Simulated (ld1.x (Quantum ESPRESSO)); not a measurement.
# Pseudopotential generation for Co: RRKJ, PBEsol

Aim: build the potential from the settings below, then test how well it stands in for the atom: other configurations, scattering, ghost states and the plane-wave cutoff that it needs.

The numbers are computed with ld1.x (Quantum ESPRESSO) 7.5 (PBEsol, scalar-relativistic, spin-unpolarised reference atom).

## (1) The design

The settings as typed:

```
element                 : cobalt (Co, Z = 27)
type                    : norm-conserving RRKJ (Kleinman–Bylander form)
frozen core             : [Ar]
valence charge          : 9
reference configuration : 3d7 4s1 4p1
partial waves           : 4s (bound): rc 2.10 bohr; 4p (bound): rc 2.45 bohr; 3d (bound): rc 0.90 bohr
local potential         : all-electron potential smoothed inside 1.15 bohr (lloc = -1)
core correction         : not asked for
```

An earlier all-electron run gives the scale for the radii.

All-electron outer shells of the reference configuration (PBEsol, scalar-relativistic, ld1.x):

```tsv
shell	level (eV)	outermost node (bohr)	outermost maximum (bohr)
3s	-103.99	0.31	0.67
3p	-67.37	0.28	0.68
3d	-10.03	–	0.66
4s	-6.63	0.96	2.26
4p	-2.12	1.05	3.09
```

## (2) The generation run

File Co.in:

```
 &input
   title='Co', zed=27., rel=1, dft='PBESOL', iswitch=3,
   config='[Ar] 3d7 4s1 4p1',
   nld=3, rlderiv=2.65, eminld=-3.0, emaxld=5.0, deld=0.02
 /
 &inputp
   pseudotype=2, tm=.false., rho0=0.005, lloc=-1, rcloc=1.15,
   nlcc=.false.,
   file_pseudopw='Co.UPF', file_wfcaegen='ae.wfc', file_wfcncgen='nc.wfc', file_beta='beta', file_chi='chi'
 /
3
4S  1  0   1.00   0.00  2.10  2.10  0.0
4P  2  1   1.00   0.00  2.45  2.45  0.0
3D  3  2   7.00   0.00  0.90  0.90  0.0
 &test
   configts(1)='3d7 4s1 4p1'
 /
```

Run with:

```bash
$ ld1.x < Co.in > Co.out
```

What the program wrote to Co.out (without the banner and most projector matrices):

```text
     Program LD1 v.7.5
     --------------------------- All-electron run ----------------------------

     Co
     scalar relativistic calculation

     atomic number is 27.00
     dft =PBESOL   lsd =0 sic =0 latt =0  beta=0.20 tr2=1.0E-14
     Exchange-correlation= PBESOL
                           (   1   4  10   8   0   0   0)
     mesh =1193 r(mesh) =  99.89935 a.u. xmin = -7.00 dx = 0.01250
     1 Ry =  13.60569312 eV, c = 137.03599908

     n l     nl                  e(Ry)          e(Ha)          e(eV)
     1 0     1S 1( 2.00)      -557.6643      -278.8321     -7587.4087
     2 0     2S 1( 2.00)       -66.1361       -33.0680      -899.8272
     2 1     2P 1( 6.00)       -56.6831       -28.3415      -771.2126
     3 0     3S 1( 2.00)        -7.6431        -3.8216      -103.9898
     3 1     3P 1( 6.00)        -4.9514        -2.4757       -67.3676
     3 2     3D 1( 7.00)        -0.7370        -0.3685       -10.0275
     4 0     4S 1( 1.00)        -0.4876        -0.2438        -6.6337
     4 1     4P 1( 1.00)        -0.1556        -0.0778        -2.1165

     final scf error:  5.8E-15 reached in  32 iterations

     Etot =   -2783.483325 Ry,   -1391.741663 Ha,  -37871.219934 eV

     Ekin =    2819.106275 Ry,    1409.553137 Ha,   38355.894855 eV
     Encl =   -6667.538509 Ry,   -3333.769255 Ha,  -90716.482843 eV
     Eh   =    1180.920568 Ry,     590.460284 Ha,   16067.242847 eV
     Exc  =    -115.971658 Ry,     -57.985829 Ha,   -1577.874792 eV

     normalization and overlap integrals

     s(1S/1S) =  1.000000  <r> =   0.0562  <r2> =    0.0043  r(max) =   0.0366
     s(2S/2S) =  1.000000  <r> =   0.2557  <r2> =    0.0772  r(max) =   0.2131
     s(2P/2P) =  1.000000  <r> =   0.2251  <r2> =    0.0622  r(max) =   0.1723
     s(3S/3S) =  1.000000  <r> =   0.7745  <r2> =    0.6930  r(max) =   0.6731
     s(3P/3P) =  1.000000  <r> =   0.8167  <r2> =    0.7877  r(max) =   0.6816
     s(3D/3D) =  1.000000  <r> =   1.0588  <r2> =    1.5066  r(max) =   0.6648
     s(4S/4S) =  1.000000  <r> =   2.8067  <r2> =    9.1615  r(max) =   2.2629
     s(4P/4P) =  1.000000  <r> =   4.0403  <r2> =   19.5472  r(max) =   3.0931

     ------------------------ End of All-electron run ------------------------

     --------------------- Generating NC pseudopotential ---------------------

      Generating local potential from pseudized AE potential:
      Matching radius rcloc =   1.1500

      Local pseudo, rcloc= 1.138 Estimated cut-off energy=    19.10 Ry

      Wfc   4S  rcut= 2.126  Estimated cut-off energy=        9.62 Ry
      Using 4 Bessel functions for this wfc, rho(0) = 0.005
      This function has    0 nodes for 0 < r <    2.126

      Wfc   4P  rcut= 2.470  Estimated cut-off energy=       28.07 Ry
      This function has    0 nodes for 0 < r <    2.470

      Wfc   3D  rcut= 0.909  Estimated cut-off energy=      280.57 Ry
      This function has    0 nodes for 0 < r <    0.909

     ------------------- End of pseudopotential generation -------------------

     [... the all-electron block is printed once more ...]


     Computing logarithmic derivative in   2.64569
     Message from routine run_pseudo:
     Warning: convergence not achieved
     Computing logarithmic derivative in   2.64569
     Computing the partial wave expansion
     R is outside the sphere for l=    0 j= 0.00
     R is outside the sphere for l=    1 j= 0.00
     R is outside the sphere for l=    2 j= 0.00

     ---------------------- Testing the pseudopotential ----------------------

     Co
     scalar relativistic calculation

     atomic number is 27.00   valence charge is  9.00
     dft =PBESOL   lsd =0 sic =0 latt =0  beta=0.20 tr2=1.0E-14
     mesh =1193 r(mesh) =  99.89935 xmin = -7.00 dx = 0.01250

     n l     nl             e AE (Ry)        e PS (Ry)    De AE-PS (Ry)
     3 2     3D   1( 7.00)       -0.73701       -0.73701        0.00001
     1 0     4S   1( 1.00)       -0.48757       -0.48757        0.00000
     2 1     4P   1( 1.00)       -0.15556       -0.15556       -0.00000

     eps = 9.4E-12  iter =201

     Etot =   -2783.483325 Ry,   -1391.741663 Ha,  -37871.219934 eV
     Etotps =   -56.889116 Ry,     -28.444558 Ha,    -774.015848 eV

     Ekin =     102.669260 Ry,      51.334630 Ha,    1396.886438 eV
     Encl =    -167.598676 Ry,     -83.799338 Ha,   -2280.296157 eV
     Ehrt =      54.122931 Ry,      27.061465 Ha,     736.379984 eV
     Ecxc =      -9.957371 Ry,      -4.978685 Ha,    -135.476934 eV
     Epseu=     -36.125258 Ry,     -18.062629 Ha,    -491.509179 eV

     ---------------------- End of pseudopotential test ----------------------
```

It took 2.8 s on 1 thread of Neoverse-V1, shared host. (Generation and the later configuration tests together.)

Partial waves on a coarse radial grid (AE all-electron, PS pseudo):

| r (bohr) | 4p AE | 4p PS | 3d AE | 3d PS |
| --- | --- | --- | --- | --- |
| 0.123 | 0.1103 | 0.0007 | 0.1280 | 0.0461 |
| 0.245 | 0.0354 | 0.0030 | 0.4414 | 0.2871 |
| 0.368 | -0.0934 | 0.0078 | 0.7185 | 0.6576 |
| 0.490 | -0.1714 | 0.0158 | 0.8836 | 0.9269 |
| 0.613 | -0.1879 | 0.0285 | 0.9500 | 1.0017 |
| 0.735 | -0.1594 | 0.0463 | 0.9484 | 0.9643 |
| 0.858 | -0.1046 | 0.0702 | 0.9076 | 0.9081 |
| 0.980 | -0.0382 | 0.0996 | 0.8478 | 0.8478 |
| 1.103 | 0.0321 | 0.1344 | 0.7798 | 0.7798 |
| 1.225 | 0.1001 | 0.1729 | 0.7112 | 0.7112 |
| 1.348 | 0.1643 | 0.2140 | 0.6444 | 0.6444 |
| 1.470 | 0.2222 | 0.2553 | 0.5822 | 0.5822 |
| 1.593 | 0.2744 | 0.2959 | 0.5244 | 0.5244 |
| 1.715 | 0.3200 | 0.3338 | 0.4722 | 0.4722 |
| 1.838 | 0.3600 | 0.3684 | 0.4245 | 0.4245 |
| 1.960 | 0.3941 | 0.3989 | 0.3819 | 0.3819 |
| 2.083 | 0.4233 | 0.4257 | 0.3432 | 0.3432 |
| 2.205 | 0.4476 | 0.4485 | 0.3087 | 0.3087 |
| 2.328 | 0.4677 | 0.4679 | 0.2776 | 0.2776 |
| 2.450 | 0.4838 | 0.4838 | 0.2498 | 0.2498 |
| 2.573 | 0.4964 | 0.4964 | 0.2246 | 0.2246 |
| 2.695 | 0.5058 | 0.5058 | 0.2022 | 0.2022 |
| 2.818 | 0.5122 | 0.5122 | 0.1819 | 0.1819 |
| 2.940 | 0.5161 | 0.5161 | 0.1637 | 0.1637 |
| 3.063 | 0.5177 | 0.5177 | 0.1473 | 0.1473 |
| 3.185 | 0.5171 | 0.5171 | 0.1326 | 0.1326 |

[end of part 1 of 2]
